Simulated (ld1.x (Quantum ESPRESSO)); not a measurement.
**A TM potential for Sm, from input to tests**

Do these settings give a usable potential? It is generated, then checked for transferability, scattering, ghosts and hardness.

Method: ld1.x (Quantum ESPRESSO) 7.5, LDA (PW92), scalar-relativistic.

## (1) The design

The settings as typed:

| Quantity | Value |
| --- | --- |
| element | samarium (Sm, Z = 62) |
| type | norm-conserving Troullier–Martins (Kleinman–Bylander form) |
| frozen core | [Xe] |
| valence charge | 8 |
| reference configuration | 4f6 5d0 6s2 6p0 |
| partial waves | 6p (bound, empty): rc 3.70 bohr; 5d (bound, empty): rc 3.95 bohr; 4f (bound): rc 1.45 bohr; 6s (bound): rc 3.15 bohr |
| local potential | the s channel |
| core correction | not asked for |

The nodes and maxima of the atom's own shells, from an earlier all-electron run, set the scale for the radii.

All-electron outer shells of the reference configuration (LDA (PW92), scalar-relativistic, ld1.x):

| shell | level (eV) | outermost node (bohr) | outermost maximum (bohr) |
| --- | --- | --- | --- |
| 5s | -43.39 | 0.69 | 1.27 |
| 5p | -23.32 | 0.74 | 1.43 |
| 6s | -3.72 | 1.70 | 3.62 |
| 4f | -2.67 | – | 0.61 |
| 5d | -1.83 | 0.84 | 2.19 |
| 6p | -1.25 | 2.06 | 4.94 |

## (2) Generating the potential

File Sm.in:

```
 &input
   title='Sm', zed=62., rel=1, dft='PW', iswitch=3,
   config='[Xe] 4f6 5d0 6s2 6p0',
   nld=4, rlderiv=4.30, eminld=-2.0, emaxld=5.0, deld=0.02
 /
 &inputp
   pseudotype=2, tm=.true., lloc=0,
   nlcc=.false.,
   file_pseudopw='Sm.UPF', file_wfcaegen='ae.wfc', file_wfcncgen='nc.wfc', file_beta='beta', file_chi='chi'
 /
4
6P  2  1   0.00   0.00  3.70  3.70  0.0
5D  3  2   0.00   0.00  3.95  3.95  0.0
4F  4  3   6.00   0.00  1.45  1.45  0.0
6S  1  0   2.00   0.00  3.15  3.15  0.0
 &test
   configts(1)='4f6 5d0 6s2 6p0'
 /
```

Run with:

```sh
$ ld1.x < Sm.in > Sm.out
```

Output in Sm.out (without the banner and most projector matrices):

```text
     Program LD1 v.7.5
     --------------------------- All-electron run ----------------------------

     Sm
     scalar relativistic calculation

     atomic number is 62.00
     dft =PW   lsd =0 sic =0 latt =0  beta=0.20 tr2=1.0E-14
     Exchange-correlation= PW
                           (   1   4   0   0   0   0   0)
     mesh =1259 r(mesh) =  99.27220 a.u. xmin = -7.00 dx = 0.01250
     1 Ry =  13.60569312 eV, c = 137.03599908

     n l     nl                  e(Ry)          e(Ha)          e(eV)
     1 0     1S 1( 2.00)     -3427.6027     -1713.8014    -46634.9109
     2 0     2S 1( 2.00)      -560.1818      -280.0909     -7621.6614
     2 1     2P 1( 6.00)      -499.9238      -249.9619     -6801.8101
     3 0     3S 1( 2.00)      -122.6938       -61.3469     -1669.3342
     3 1     3P 1( 6.00)      -103.8567       -51.9284     -1413.0428
     4 0     4S 1( 2.00)       -24.3427       -12.1714      -331.1996
     4 1     4P 1( 6.00)       -18.1484        -9.0742      -246.9209
     3 2     3D 1(10.00)       -78.2968       -39.1484     -1065.2823
     5 0     5S 1( 2.00)        -3.1893        -1.5947       -43.3931
     5 1     5P 1( 6.00)        -1.7142        -0.8571       -23.3234
     4 2     4D 1(10.00)        -9.4573        -4.7287      -128.6736
     4 3     4F 1( 6.00)        -0.1960        -0.0980        -2.6673
     5 2     5D 1( 0.00)        -0.1347        -0.0674        -1.8328
     6 0     6S 1( 2.00)        -0.2735        -0.1368        -3.7214
     6 1     6P 1( 0.00)        -0.0922        -0.0461        -1.2550

     final scf error:  6.2E-15 reached in  29 iterations

     Etot =  -20839.994721 Ry,  -10419.997361 Ha, -283542.572859 eV

     Ekin =   22272.829290 Ry,   11136.414645 Ha,  303037.280302 eV
     Encl =  -50748.692257 Ry,  -25374.346129 Ha, -690471.133245 eV
     Eh   =    8091.892247 Ry,    4045.946123 Ha,  110095.802692 eV
     Exc  =    -456.024001 Ry,    -228.012000 Ha,   -6204.522608 eV

     normalization and overlap integrals

     s(1S/1S) =  1.000000  <r> =   0.0228  <r2> =    0.0007  r(max) =   0.0144
     s(2S/2S) =  1.000000  <r> =   0.0971  <r2> =    0.0111  r(max) =   0.0819
     s(2P/2P) =  1.000000  <r> =   0.0855  <r2> =    0.0089  r(max) =   0.0662
     s(3S/3S) =  1.000000  <r> =   0.2552  <r2> =    0.0744  r(max) =   0.2341
     s(3P/3P) =  1.000000  <r> =   0.2535  <r2> =    0.0745  r(max) =   0.2283
     s(4S/4S) =  1.000000  <r> =   0.5794  <r2> =    0.3791  r(max) =   0.5408
     s(4P/4P) =  1.000000  <r> =   0.6136  <r2> =    0.4284  r(max) =   0.5615
     s(3D/3D) =  1.000000  <r> =   0.2311  <r2> =    0.0628  r(max) =   0.1869
     s(5S/5S) =  1.000000  <r> =   1.4085  <r2> =    2.2350  r(max) =   1.2654
     s(5P/5P) =  1.000000  <r> =   1.6629  <r2> =    3.1514  r(max) =   1.4339
     s(4D/4D) =  1.000000  <r> =   0.6710  <r2> =    0.5229  r(max) =   0.5903
     s(4F/4F) =  1.000001  <r> =   1.0180  <r2> =    1.4665  r(max) =   0.6129
     s(5D/5D) =  1.000000  <r> =   3.2915  <r2> =   13.5869  r(max) =   2.1932
     s(6S/6S) =  1.000000  <r> =   4.2610  <r2> =   20.6451  r(max) =   3.6160
     s(6P/6P) =  1.000000  <r> =   5.9583  <r2> =   40.7716  r(max) =   4.9425

     ------------------------ End of All-electron run ------------------------

     --------------------- Generating NC pseudopotential ---------------------

      Generating local pot.: lloc=0, matching radius rcloc =   3.1500

      Wfc   6P  rcut= 3.661  Using Troullier-Martins method

      Wfc   5D  rcut= 3.947  Using Troullier-Martins method

      Wfc   4F  rcut= 1.452  Using Troullier-Martins method

     ------------------- End of pseudopotential generation -------------------

     [... the all-electron block is printed once more ...]


     Computing logarithmic derivative in   4.28078
     Computing logarithmic derivative in   4.28078
     Computing the partial wave expansion
       no projector for channel:   0
     R is outside the sphere for l=    1 j= 0.00
     R is outside the sphere for l=    2 j= 0.00
     R is outside the sphere for l=    3 j= 0.00

     ---------------------- Testing the pseudopotential ----------------------

     Sm
     scalar relativistic calculation

     atomic number is 62.00   valence charge is  8.00
     dft =PW   lsd =0 sic =0 latt =0  beta=0.20 tr2=1.0E-14
     mesh =1259 r(mesh) =  99.27220 xmin = -7.00 dx = 0.01250

     n l     nl             e AE (Ry)        e PS (Ry)    De AE-PS (Ry)
     4 3     4F   1( 6.00)       -0.19604       -0.19604       -0.00001
     3 2     5D   1( 0.00)       -0.13471       -0.13471        0.00000
     1 0     6S   1( 2.00)       -0.27352       -0.27352        0.00000
     2 1     6P   1( 0.00)       -0.09224       -0.09224       -0.00000

     eps = 9.5E-15  iter = 12

     Etot =  -20839.994721 Ry,  -10419.997361 Ha, -283542.572859 eV
     Etotps =   -38.373799 Ry,     -19.186900 Ha,    -522.102140 eV

     Ekin =     138.088146 Ry,      69.044073 Ha,    1878.784932 eV
     Encl =     -63.235987 Ry,     -31.617993 Ha,    -860.369433 eV
     Ehrt =      39.192994 Ry,      19.596497 Ha,     533.247849 eV
     Ecxc =      -8.154897 Ry,      -4.077448 Ha,    -110.953020 eV
     Epseu=    -144.264056 Ry,     -72.132028 Ha,   -1962.812468 eV

     ---------------------- End of pseudopotential test ----------------------
```

Wall time 3.9 s (1 thread of Neoverse-V2, shared host). (Generation and the later configuration tests together.)

Partial waves on a coarse radial grid (AE all-electron, PS pseudo):

| r (bohr) | 5d AE | 5d PS | 4f AE | 4f PS |
| --- | --- | --- | --- | --- |
| 0.198 | 0.1131 | 0.0022 | 0.3125 | 0.0497 |
| 0.395 | -0.1787 | 0.0169 | 0.8368 | 0.4774 |
| 0.593 | -0.2053 | 0.0533 | 1.0019 | 1.0430 |
| 0.790 | -0.0457 | 0.1145 | 0.9477 | 1.1183 |
| 0.988 | 0.1436 | 0.1976 | 0.8256 | 0.8966 |
| 1.185 | 0.3004 | 0.2925 | 0.6982 | 0.7064 |
| 1.383 | 0.4147 | 0.3876 | 0.5837 | 0.5838 |
| 1.580 | 0.4899 | 0.4700 | 0.4876 | 0.4876 |
| 1.778 | 0.5353 | 0.5321 | 0.4080 | 0.4080 |
| 1.975 | 0.5583 | 0.5700 | 0.3431 | 0.3431 |
| 2.173 | 0.5658 | 0.5855 | 0.2898 | 0.2898 |
| 2.370 | 0.5625 | 0.5832 | 0.2463 | 0.2463 |
| 2.568 | 0.5518 | 0.5689 | 0.2104 | 0.2104 |
| 2.765 | 0.5365 | 0.5481 | 0.1809 | 0.1809 |
| 2.963 | 0.5181 | 0.5246 | 0.1562 | 0.1562 |
| 3.160 | 0.4981 | 0.5009 | 0.1357 | 0.1357 |
| 3.358 | 0.4770 | 0.4778 | 0.1184 | 0.1184 |
| 3.555 | 0.4555 | 0.4557 | 0.1038 | 0.1038 |
| 3.753 | 0.4339 | 0.4339 | 0.0912 | 0.0912 |
| 3.950 | 0.4125 | 0.4125 | 0.0805 | 0.0805 |
| 4.148 | 0.3914 | 0.3914 | 0.0712 | 0.0712 |
| 4.345 | 0.3708 | 0.3708 | 0.0632 | 0.0632 |
| 4.542 | 0.3508 | 0.3508 | 0.0562 | 0.0562 |
| 4.740 | 0.3312 | 0.3312 | 0.0501 | 0.0501 |
| 4.938 | 0.3123 | 0.3123 | 0.0447 | 0.0447 |
| 5.135 | 0.2943 | 0.2943 | 0.0400 | 0.0400 |

(Continued in part 2 of 2.)
